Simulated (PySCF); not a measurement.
# C2H6LaO2 (La(OCH3)2+): the cost of one run

The runs use PySCF 2.14.0; PBE0, La lcecp-1-SVP with ECP46, O def2-SVP, C def2-SVP, H def2-SVP; scalar-relativistic core potentials, no spin–orbit coupling.

1 further run of the same task is left out (for a known fault of the program).

**1. The system as given**

11 atoms, charge 1, spin multiplicity 1.

Bond lengths: La1–O2 2.150 Å, La1–O7 2.150 Å, O2–C3 1.410 Å, C3–H4 1.090 Å, C3–H5 1.090 Å, C3–H6 1.090 Å, O7–C8 1.410 Å, C8–H9 1.090 Å, C8–H10 1.090 Å, C8–H11 1.090 Å. Angles: O2–La1–O7 131.8°, La1–O2–C3 180.0°, O2–C3–H4 109.5°, O2–C3–H5 109.5°, O2–C3–H6 109.5°, H4–C3–H5 109.5°, H4–C3–H6 109.5°, H5–C3–H6 109.5°, La1–O7–C8 180.0°, O7–C8–H9 109.5°, O7–C8–H10 109.5°, O7–C8–H11 109.5°, H9–C8–H10 109.5°, H9–C8–H11 109.5°, H10–C8–H11 109.5°.

Geometry (Å):

```xyz
11

La    0.0000    0.0000    0.0000
O     1.9628    0.0000    0.8784
C     3.2498    0.0000    1.4544
H     4.0012    0.0000    0.6648
H     3.3715    0.8900    2.0718
H     3.3715   -0.8900    2.0718
O    -1.9628    0.0000    0.8784
C    -3.2498    0.0000    1.4544
H    -4.0012    0.0000    0.6648
H    -3.3715   -0.8900    2.0718
H    -3.3715    0.8900    2.0718
```

Formal oxidation states: La +3. The 4f shell is empty and lies in the core potential.

**2. SCF at the start, singlet**

Input file run.py (the lines that set the calculation):

```python
mol = gto.M(atom='''
La     0.00000     0.00000     0.00000
O      1.96280     0.00000     0.87840
C      3.24980     0.00000     1.45440
H      4.00120     0.00000     0.66480
H      3.37150     0.89000     2.07180
H      3.37150    -0.89000     2.07180
O     -1.96280     0.00000     0.87840
C     -3.24980     0.00000     1.45440
H     -4.00120     0.00000     0.66480
H     -3.37150    -0.89000     2.07180
H     -3.37150     0.89000     2.07180''',
    basis={'La': 'lcecp-1-SVP', 'O': 'def2-SVP', 'C': 'def2-SVP', 'H': 'def2-SVP'},
    ecp={'La': 'lcecp-1-SVP'},
    charge=1, spin=0)
mf = dft.RKS(mol, xc='PBE0')
mf.grids.atom_grid = (50, 194)  # f atoms: unpruned, at least (60, 302)
mf = mf.density_fit()  # fitting sets: La AutoAux, O def2-universal-JKFIT, C def2-universal-JKFIT, H def2-universal-JKFIT
mf.conv_tol = 1e-08; mf.max_cycle = 55
mf.kernel(dm0)  # dm0: free metal ions and neutral atoms
```

Started as:

```
OMP_NUM_THREADS=2 python run.py
```

**Question.** How long does this run take on 2 threads of Arm Neoverse V2, shared host, and how much memory does it need?

About 3.8 s, with a peak of 0.73 GiB.
